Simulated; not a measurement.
# InAg2: a trial structure relaxed, part 2 of 4

Aim: relax InAg2 from this start, AlB2 type (P6/mmm, No. 191), and see where it ends.

DFT PBE, scalar-relativistic, plane waves, PAW. The steps go on from the part before.

## Step 4: Coarse relaxation (candidate A)

Contents of input.yaml:

```yaml
crystal:
  lattice:
    - [4.8718055538, 0.0, 0.0]
    - [-2.4359027769, 4.2191073719, 0.0]
    - [0.0, 0.0, 2.9700577175]
  atoms:
    - { symbol: In, position: [0.0, 0.0, 0.0] }
    - { symbol: Ag, position: [0.3333333333, 0.6666666667, 0.5] }
    - { symbol: Ag, position: [0.6666666667, 0.3333333333, 0.5] }
basis:
  ecutwfc: 420
kpoints:
  mp_grid: { grid: [6, 6, 6] }
hamiltonian:
  xc: pbe
scf:
  occupations: { method: gaussian, width: 0.1 }
  lower_state_search: "off"
output:
  forces: true
  stress: true
  eigenvalues: true
relax:
  adjacent_minimum: "off"
  f_tol: 0.04
  max_steps: 70
  cell: { stress_tol: 0.4 }
```

Run with:

```sh
$ dft run input.yaml --threads 1 --pin off --max-ram 2560MiB --backend cpu --events-out ev --progress --plain --runs-dir out
```

What it wrote:

```text
Warning: RAYON_NUM_THREADS=1 ignored (pool sized by the plan → 1); use --threads N
Engine: dft, aarch64-unknown-linux-gnu
Pseudopotentials: kind: paw
Pseudopotential: In, paw, valence charge 13, recommended cutoff 420 eV (normal), In.paw
Pseudopotential: Ag, paw, valence charge 19, recommended cutoff 420 eV (normal), Ag.paw
Functional definition: PBE
  parameter kappa = 0.804
  parameter beta = 0.06672455060314922
  exchange = pbe_x(kappa = kappa, mu = beta*pi^2/3)
  correlation = pbe_c(beta = beta)
Crystal: 3 atoms, lattice volume = 61.049 Å³
Basis set: ecut = 420 eV, 1179 PW (Γ), exchange–correlation on 72×72×40 points (8 copies of the dense FFT grid, shifted against one another)
Bands: 31, of which v1, the nominal top of the filled ones, is band 26 counted from 1 (25 counted from 0)
Symmetry: 24 space group operations
Space group: P6/mmm (ITA 191), of the structure as read, at distance tolerance 3.9e-5 Å
k-points: 28 of 216
Non-local potential: In, projectors of the file, l = 0: 2, l = 1: 2, l = 2: 2, l = 3: 2
Non-local potential: Ag, projectors of the file, l = 0: 3, l = 1: 2, l = 2: 2, l = 3: 1
PAW form: soft (Blöchl's): semilocal exchange-correlation on the pseudo side does not see the compensation charge
PAW one-centre angular grid: In, 590 points (default); XC on 64 Gauss nodes
PAW one-centre angular grid: Ag, 590 points (default); XC on 64 Gauss nodes
Initial density: superposition of atomic densities (neutral atoms: chi_scale 0, normalization atom), corrected by the library's trained network
Initial wavefunctions: pseudopotential atomic-orbital guess
Functional: x = pbe(κ = 0.804, μ = 0.2195149727645171), c = pbe(β = 0.06672455060314922)
SCF iter   1: F=—  HF=-20778.883143 eV  |F-HF|=—  |Δ(HF+E_count)|=         —  Δρ=1.41e-3  dr2=8.26e-4  ethr=1.77e-3  ⟨swp⟩=6.0  Hψ=3188  notcnv=0
preconditioner: auto → Resta (q_TF=auto, 2.648 Å⁻¹)  ε∞=6.4  [insulator: Δε(μ)=0.515 eV  Ē_g=12.143 eV  σ=0.100 eV  W_gap=0.59  n_scr=26 (ndim 8)  ℏωp=28.1 eV  f_vac=0.000  D(μ)=0.92/eV (n_scr^D=6)  ε∞_Penn≈6.4]
SCF iter   2: F=—  HF=-20778.883860 eV  |F-HF|=—  |Δ(HF+E_count)|=   7.17e-4  Δρ=8.28e-4  dr2=2.68e-4  ethr=1.62e-6  ⟨swp⟩=2.5  Hψ=1668  notcnv=0
SCF iter   3: F=—  HF=-20778.883960 eV  |F-HF|=—  |Δ(HF+E_count)|=   1.00e-4  Δρ=2.01e-4  dr2=2.67e-5  ethr=5.26e-7  ⟨swp⟩=2.1  Hψ=1323  notcnv=0
SCF iter   4: F=—  HF=-20778.883935 eV  |F-HF|=—  |Δ(HF+E_count)|=   2.47e-5  Δρ=6.07e-5  dr2=1.79e-6  ethr=5.24e-8  ⟨swp⟩=2.0  Hψ=1164  notcnv=0
SCF iter   5: F=—  HF=-20778.883935 eV  |F-HF|=—  |Δ(HF+E_count)|=   5.37e-8  Δρ=1.72e-5  dr2=1.78e-7  ethr=3.52e-9  ⟨swp⟩=2.7  Hψ=1501  notcnv=0
SCF iter   6: F=-20778.883935 eV  HF=-20778.883935 eV  |F-HF|=1.09e-10  |Δ(HF+E_count)|=   3.08e-8  Δρ=2.66e-6  dr2=4.34e-9  ethr=1.96e-10  ⟨swp⟩=7.1  Hψ=3324  notcnv=0
SCF 1 converged in 6 iterations: F = -20778.883935 eV  dr2 = 4.34e-9
relax step   1: F+E_penalty+E_count = -20778.88393485 eV  Δ(F+E_penalty+E_count) = +0.000e0 eV  max|allowed force component| = 3.469e-18 eV/Å  Δτ_max = 0.0000 Å  P = -1.060 GPa  Ω = 61.049 Å³  (6 SCF iters, dr2 threshold 1.00e-7 eV, accepted)
Crystal: 3 atoms, lattice volume = 59.552 Å³
Basis set: ecut = 420 eV, 1143 PW (Γ), exchange–correlation on 72×72×40 points (8 copies of the dense FFT grid, shifted against one another)
Initial density: handed on by an earlier stage of this run
Initial wavefunctions: those handed on with the density
iter 1 solved again at ethr=9.12e-6 eV; its pass at ethr=3.10e-3 eV (dr2=4.65e-3 eV) is discarded
SCF iter   1: F=—  HF=-20778.892139 eV  |F-HF|=—  |Δ(HF+E_count)|=         —  Δρ=2.24e-3  dr2=4.65e-3  ethr=9.12e-6  ⟨swp⟩=1.4  Hψ=4485  notcnv=0
preconditioner: auto → Kerker (q_TF=auto, 2.659 Å⁻¹)  [metal: Δε(μ)=0.097 eV  Ē_g=12.286 eV  σ=0.100 eV  W_gap=0.47  n_scr=26 (ndim 8)  ℏωp=28.5 eV  f_vac=0.000  D(μ)=0.60/eV (n_scr^D=0)]
SCF iter   2: F=—  HF=-20778.891171 eV  |F-HF|=—  |Δ(HF+E_count)|=   9.68e-4  Δρ=9.84e-4  dr2=1.03e-3  ethr=9.11e-6  ⟨swp⟩=2.4  Hψ=1124  notcnv=0
SCF iter   3: F=—  HF=-20778.890935 eV  |F-HF|=—  |Δ(HF+E_count)|=   2.36e-4  Δρ=4.47e-4  dr2=2.46e-4  ethr=2.03e-6  ⟨swp⟩=1.4  Hψ=880  notcnv=0
SCF iter   4: F=—  HF=-20778.890865 eV  |F-HF|=—  |Δ(HF+E_count)|=   6.98e-5  Δρ=1.04e-4  dr2=9.13e-6  ethr=4.82e-7  ⟨swp⟩=2.0  Hψ=1057  notcnv=0
SCF iter   5: F=—  HF=-20778.890862 eV  |F-HF|=—  |Δ(HF+E_count)|=   2.37e-6  Δρ=3.55e-5  dr2=8.29e-7  ethr=1.79e-8  ⟨swp⟩=2.0  Hψ=1215  notcnv=0
SCF iter   6: F=-20778.890862 eV  HF=-20778.890862 eV  |F-HF|=9.07e-9  |Δ(HF+E_count)|=   1.56e-7  Δρ=7.26e-6  dr2=3.08e-8  ethr=5.88e-10  ⟨swp⟩=5.5  Hψ=3397  notcnv=0
SCF 2 converged in 6 iterations: F = -20778.890862 eV  dr2 = 3.08e-8
relax step   2: F+E_penalty+E_count = -20778.89086222 eV  Δ(F+E_penalty+E_count) = -6.927e-3 eV  max|allowed force component| = 7.132e-18 eV/Å  Δτ_max = 0.0000 Å  P = +0.654 GPa  Ω = 59.552 Å³  energy of the carried Pulay correction = +5.648e-4 eV  (6 SCF iters, dr2 threshold 3.00e-7 eV, accepted)
Crystal: 3 atoms, lattice volume = 60.086 Å³
Basis set: ecut = 420 eV, 1155 PW (Γ), exchange–correlation on 72×72×40 points (8 copies of the dense FFT grid, shifted against one another)
iter 1 solved again at ethr=7.01e-7 eV; its pass at ethr=3.10e-3 eV (dr2=3.58e-4 eV) is discarded
SCF iter   1: F=—  HF=-20778.891913 eV  |F-HF|=—  |Δ(HF+E_count)|=         —  Δρ=8.07e-4  dr2=5.61e-4  ethr=7.01e-7  ⟨swp⟩=2.2  Hψ=4003  notcnv=0
preconditioner: auto → Kerker (q_TF=auto, 2.655 Å⁻¹)  [metal: Δε(μ)=0.081 eV  Ē_g=12.254 eV  σ=0.100 eV  W_gap=0.40  n_scr=26 (ndim 8)  ℏωp=28.3 eV  f_vac=0.000  D(μ)=0.70/eV (n_scr^D=0)]
SCF iter   2: F=—  HF=-20778.891795 eV  |F-HF|=—  |Δ(HF+E_count)|=   1.17e-4  Δρ=3.23e-4  dr2=9.26e-5  ethr=7.01e-7  ⟨swp⟩=2.0  Hψ=1179  notcnv=0
SCF iter   3: F=—  HF=-20778.891764 eV  |F-HF|=—  |Δ(HF+E_count)|=   3.18e-5  Δρ=1.52e-4  dr2=2.06e-5  ethr=1.82e-7  ⟨swp⟩=1.1  Hψ=878  notcnv=0
SCF iter   4: F=—  HF=-20778.891759 eV  |F-HF|=—  |Δ(HF+E_count)|=   4.24e-6  Δρ=3.32e-5  dr2=7.58e-7  ethr=4.04e-8  ⟨swp⟩=2.1  Hψ=1057  notcnv=0
SCF iter   5: F=-20778.891759 eV  HF=-20778.891759 eV  |F-HF|=5.01e-8  |Δ(HF+E_count)|=   1.32e-7  Δρ=1.02e-5  dr2=7.07e-8  ethr=5.88e-10  ⟨swp⟩=5.3  Hψ=3407  notcnv=0
SCF 3 converged in 5 iterations: F = -20778.891759 eV  dr2 = 7.07e-8
relax step   3: F+E_penalty+E_count = -20778.89175920 eV  Δ(F+E_penalty+E_count) = -8.970e-4 eV  max|allowed force component| = 9.300e-18 eV/Å  Δτ_max = 0.0000 Å  P = +0.012 GPa  Ω = 60.086 Å³  energy of the carried Pulay correction = +3.606e-4 eV  (5 SCF iters, dr2 threshold 3.00e-7 eV, accepted)
Initial wavefunctions: pseudopotential atomic-orbital guess (no wavefunctions were taken with the density)
iter 1 solved again at ethr=3.70e-9 eV; its pass at ethr=3.10e-3 eV (dr2=1.88e-6 eV) is discarded
SCF iter   1: F=—  HF=-20778.891383 eV  |F-HF|=—  |Δ(HF+E_count)|=         —  Δρ=5.32e-5  dr2=4.03e-7  ethr=3.70e-9  ⟨swp⟩=4.3  Hψ=6048  notcnv=0
preconditioner: auto → Kerker (q_TF=auto, 2.655 Å⁻¹)  [metal: Δε(μ)=0.083 eV  Ē_g=12.247 eV  σ=0.100 eV  W_gap=0.41  n_scr=26 (ndim 8)  ℏωp=28.3 eV  f_vac=0.000  D(μ)=0.70/eV (n_scr^D=0)]
SCF iter   2: F=—  HF=-20778.891377 eV  |F-HF|=—  |Δ(HF+E_count)|=   6.70e-6  Δρ=2.51e-5  dr2=8.64e-8  ethr=7.90e-10  ⟨swp⟩=2.4  Hψ=1562  notcnv=0
SCF iter   3: F=—  HF=-20778.891377 eV  |F-HF|=—  |Δ(HF+E_count)|=   5.13e-8  Δρ=7.59e-6  dr2=1.62e-8  ethr=1.69e-10  ⟨swp⟩=2.6  Hψ=1577  notcnv=0
SCF iter   4: F=-20778.891377 eV  HF=-20778.891377 eV  |F-HF|=1.50e-9  |Δ(HF+E_count)|=   2.41e-9  Δρ=9.86e-7  dr2=1.90e-9  ethr=3.76e-12  ⟨swp⟩=3.3  Hψ=3423  notcnv=0
SCF 4 converged in 4 iterations: F = -20778.891377 eV  dr2 = 1.90e-9
relax step   4: F+E_penalty+E_count = -20778.89137671 eV  Δ(F+E_penalty+E_count) = +3.825e-4 eV  max|allowed force component| = 9.300e-18 eV/Å  Δτ_max = 0.0000 Å  P = +0.015 GPa  Ω = 60.086 Å³  stress off target by 9.07e-2 GPa  SCF on the basis re-selected at this cell (its energy is not comparable with the rows above)  (4 SCF iters)
basis re-selected at this cell: Δ(F+E_penalty+E_count) = +3.825e-4 eV, ΔP = +0.002 GPa vs the last step (what re-selecting the basis moved, of the pressure what is left beyond the Pulay correction that the steps carried, after the strain that the cell walked since its last selection, with what the two solves' SCF thresholds leave and, on support functions, any second-order correction that the steps lacked; it is no measure of the basis error at this ecutwfc). This SCF's stress stands 9.07e-2 GPa from its target on what of the cell is left free (relax.cell.stress_tol is 4.00e-1 GPa) and its largest allowed force component is 9.30e-18 eV/Å (relax.f_tol is 4.00e-2 eV/Å): within both
SCF converged after 4 iterations
Free energy (F): -20778.891377 eV
Harris-Foulkes:  -20778.891377 eV  (|F-HF|=1.50e-9)
Internal energy: -20778.887883 eV  (E = F + TS)
E sigma→0 (E₀):  -20778.889630 eV
Entropy (-TS):   -0.003494 eV (-1.165 meV/atom)
Fermi energy:    14.700583 eV
--- Per-component energies (eV) ---
  E_band       = -557.842501
  E_kinetic    = 1296.579753
  E_local      = -6024.735402  (includes V_loc(G=0)·N_el)
  E_nonlocal   = 526.921014
  E_hartree    = 2669.129070
  E_xc         = -584.765565
  E_vxc        = -568.714839  (∫ρ·V_xc dr)
  E_paw        = -11958.758971  (= ΣΔE_a)
  E_vpaw       = -1126.151404  (= ΣTr[D̂ρ^β])
  E_aug_tail   = 0.000657  (compensation charges beyond the density's cutoff)
  E_ewald      = -6703.258438
  E_smearing   = -0.003494  (= −TS)
  E_closure    = 0.000000  (closes the sum)
  Σ components = -20778.891377   (vs F -20778.891377, Δ=0.00e0)
--- Forces (eV/Å), atoms counted from 1 ---
  atom   1  In     0.00000000    -0.00000000     0.00000000
  atom   2  Ag    -0.00000000     0.00000000     0.00000000
  atom   3  Ag     0.00000000    -0.00000000    -0.00000000
  max |Σ_I F_I| component: 2.89e-19 eV/Å
--- Stress (GPa, compression-positive) ---
        0.067517       0.000000       0.000000
        0.000000       0.067517       0.000000
        0.000000       0.000000      -0.090710
  P = ⅓ Tr σ = 0.0148 GPa (0.148 kbar)
--- Band table (eV; the first three rows and the last of 28) ---
  k-point 0: bands = ["-77.7288", "-77.7161", "-41.2474", "-41.2474", "-41.1680", "-41.1680", "-41.1643", "-41.1503", "-0.7190", "-0.2124", "-0.2124", "-0.0482", "-0.0482", "5.4724", "8.6628", "9.2265", "9.2378", "9.2378", "9.5314", "9.5314", "10.1895", "10.1895", "10.7549", "10.7549", "14.6862", "16.0943", "16.0943", "16.7961", "16.7961", "18.1035", "23.2910"]
  k-point 1: bands = ["-77.7276", "-77.7149", "-41.2458", "-41.2458", "-41.1832", "-41.1686", "-41.1666", "-41.1666", "-0.5128", "-0.2020", "-0.2020", "-0.1461", "-0.1461", "5.9752", "9.0017", "9.3797", "9.3797", "9.5168", "9.5168", "9.7103", "9.9165", "9.9165", "10.5494", "10.5494", "15.0413", "16.5794", "16.5794", "17.5049", "17.5049", "18.3486", "19.7329"]
  k-point 2: bands = ["-77.7251", "-77.7125", "-41.2424", "-41.2424", "-41.2209", "-41.2051", "-41.1636", "-41.1636", "-0.3337", "-0.3337", "-0.1810", "-0.1810", "-0.0963", "7.3744", "9.2191", "9.2191", "9.6560", "9.6560", "9.7420", "9.7420", "9.7638", "10.1732", "10.1732", "10.7915", "15.3138", "16.3626", "17.8846", "17.8846", "19.1448", "19.1448", "19.1806"]
  k-point 27: bands = ["-77.7176", "-77.7176", "-41.2483", "-41.2314", "-41.2314", "-41.2015", "-41.2015", "-41.1545", "-0.4260", "-0.4260", "-0.1533", "-0.1533", "0.1200", "8.2203", "8.7570", "9.1345", "9.1345", "9.4797", "9.4797", "10.1696", "10.9206", "10.9206", "11.0501", "12.6014", "13.6982", "15.2387", "15.2387", "16.0114", "16.0114", "22.5431", "22.5431"]
--- Relaxed structure (3 steps of the walk, 3 accepted, 1 SCFs on fresh bases) ---
  F+E_penalty+E_count = -20778.89137671 eV   max|allowed force component| = 9.300e-18 eV/Å   (the final SCF, on the basis selected at the relaxed cell)
  cell:  # Å, volume = 60.0861 Å³
    - [4.873459085440411, 3.97149521570382e-35, -6.354392345126112e-34]
    - [-2.4367295427202054, 4.220539372295473, -2.622195752448109e-35]
    - [-2.9054287701280134e-34, -2.421190641773344e-34, 2.921249226952182]
  atoms:
    - { symbol: In, position: [-1.9375521328469026e-34, -3.169986521742332e-36, -4.5931780020173697e-35] }
    - { symbol: Ag, position: [0.33333333333333326, 0.6666666666666665, 0.5000000000000001] }
    - { symbol: Ag, position: [0.6666666666666666, 0.33333333333333326, 0.5000000000000001] }
```

It took 10 s on 1 thread of Arm Neoverse V2, shared host; peak memory 0.36 GiB.

The steps of the relaxation:

| step | energy from step 1 (eV/cell) | largest force component (eV/Å) | pressure (GPa) | volume (Å³) |
| --- | --- | --- | --- | --- |
| 1 | 0.0000 | 0.0000 | -1.06 | 61.05 |
| 2 | -0.0069 | 0.0000 | 0.65 | 59.55 |
| 3 | -0.0078 | 0.0000 | 0.01 | 60.09 |
| 4 | -0.0074 | 0.0000 | 0.01 | 60.09 |

Step 1 is the start. Step 4 repeats the geometry before it on a plane-wave basis chosen anew for that cell, so its energy need not be comparable with the rows above.

|  | before | after | change |
| --- | --- | --- | --- |
| a (Å) | 4.872 | 4.873 | 0.0 % |
| b (Å) | 4.872 | 4.873 | 0.0 % |
| c (Å) | 2.970 | 2.921 | -1.6 % |
| volume (Å³/atom) | 20.35 | 20.03 | -1.6 % |
| shortest distance (Å) | 2.813 | 2.814 | 0.0 % |
| space group (0.01 Å) | P6/mmm | P6/mmm | same |

The run keeps the 24 symmetry operations of the start, so it could not have lowered the symmetry.

(Continued in part 3 of 4.)
